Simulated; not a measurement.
AlCl2HSe, SMILES [Cl][Al]([Cl])[SeH], a rigid scan of one bond length

Computed with the Python package of the program (0.2.0).

Notebook, run cell by cell (the value of a cell's last expression is shown):

**Cell 1**
```python
import dft as az
import numpy as np
```

**Cell 2**
```python
BASIS_SET = 'def2-SVP'
XC = 'pbe'
```

**Cell 3**
```python
GEOMETRY = '''
Cl   -1.04890   -1.47930    1.78950
Al    0.26230   -0.34090    0.42540
Cl    2.16200   -1.23830   -0.18250
Se   -0.28810    1.83090   -0.42420
H    -1.03740    1.15400   -1.64960
'''
```

**Cell 4**
```python
alcl2hse = az.Crystal.molecule()
for line in GEOMETRY.strip().splitlines():
    symbol, *xyz = line.split()
    alcl2hse = alcl2hse.atom(symbol, [float(v) for v in xyz])

symbols = [site.symbol for site in alcl2hse.cartesian_sites]
start = np.array([site.position_ang for site in alcl2hse.cartesian_sites])
axis = (start[4] - start[3]) / np.linalg.norm(start[4] - start[3])
moving = [4]
lengths, energies = [1.397, 1.461, 1.524, 1.588, 1.651, 1.715, 1.778, 1.874], []
for length in lengths:
    xyz = start.copy()
    xyz[moving] += (length - np.linalg.norm(start[4] - start[3])) * axis
    point = az.Crystal.molecule()
    for symbol, place in zip(symbols, xyz):
        point = point.atom(symbol, place.tolist())
    calculation = (
        point.calculation()
        .basis(gaussian=BASIS_SET)
        .functional(XC)
    )
    r = calculation.run(threads=1, backend='cpu').report
    energies.append(r['free_energy_ev'])
    print(f'r = {length:6.3f} A  E = {energies[-1]:.5f} eV  <S^2> = {abs(r["mean_field"]["state"]["spin_squared"]):.3f}')
```
Output:
```text
r =  1.397 A  E = -96970.97263 eV  <S^2> = 0.000
r =  1.461 A  E = -96971.06250 eV  <S^2> = 0.000
r =  1.524 A  E = -96971.05834 eV  <S^2> = 0.000
r =  1.588 A  E = -96970.98516 eV  <S^2> = 0.000
r =  1.651 A  E = -96970.86407 eV  <S^2> = 0.000
r =  1.715 A  E = -96970.70592 eV  <S^2> = 0.000
r =  1.778 A  E = -96970.52663 eV  <S^2> = 0.000
r =  1.874 A  E = -96970.22651 eV  <S^2> = 0.000
```

**Cell 5**
```python
fit = np.polynomial.Polynomial.fit(lengths, np.array(energies) - min(energies), 4).convert()
roots = [r.real for r in fit.deriv().roots() if abs(r.imag) < 1e-9 and fit.deriv(2)(r.real) > 0]
r_e = min(roots, key=lambda r: abs(r - lengths[int(np.argmin(energies))]))
print(f'minimum of the fit at {r_e:.4f} A, force constant {fit.deriv(2)(r_e):.2f} eV/A^2')
```
Output:
```text
minimum of the fit at 1.4889 A, force constant 20.12 eV/A^2
```

Reading the output:
- Total energies depend on the basis set; only differences at equal settings carry meaning.
- The rest of the molecule is held rigid at a force-field or estimated start geometry, and the basis set is modest; single-reference methods fail as a bond breaks.
- The orbitals are restricted, so S² is zero by construction.
- Hardware and time: 10 s on 1 thread of Intel(R) Xeon(R) Platinum 8488C (Sapphire Rapids), on a shared host, peak memory 0.21 GiB.
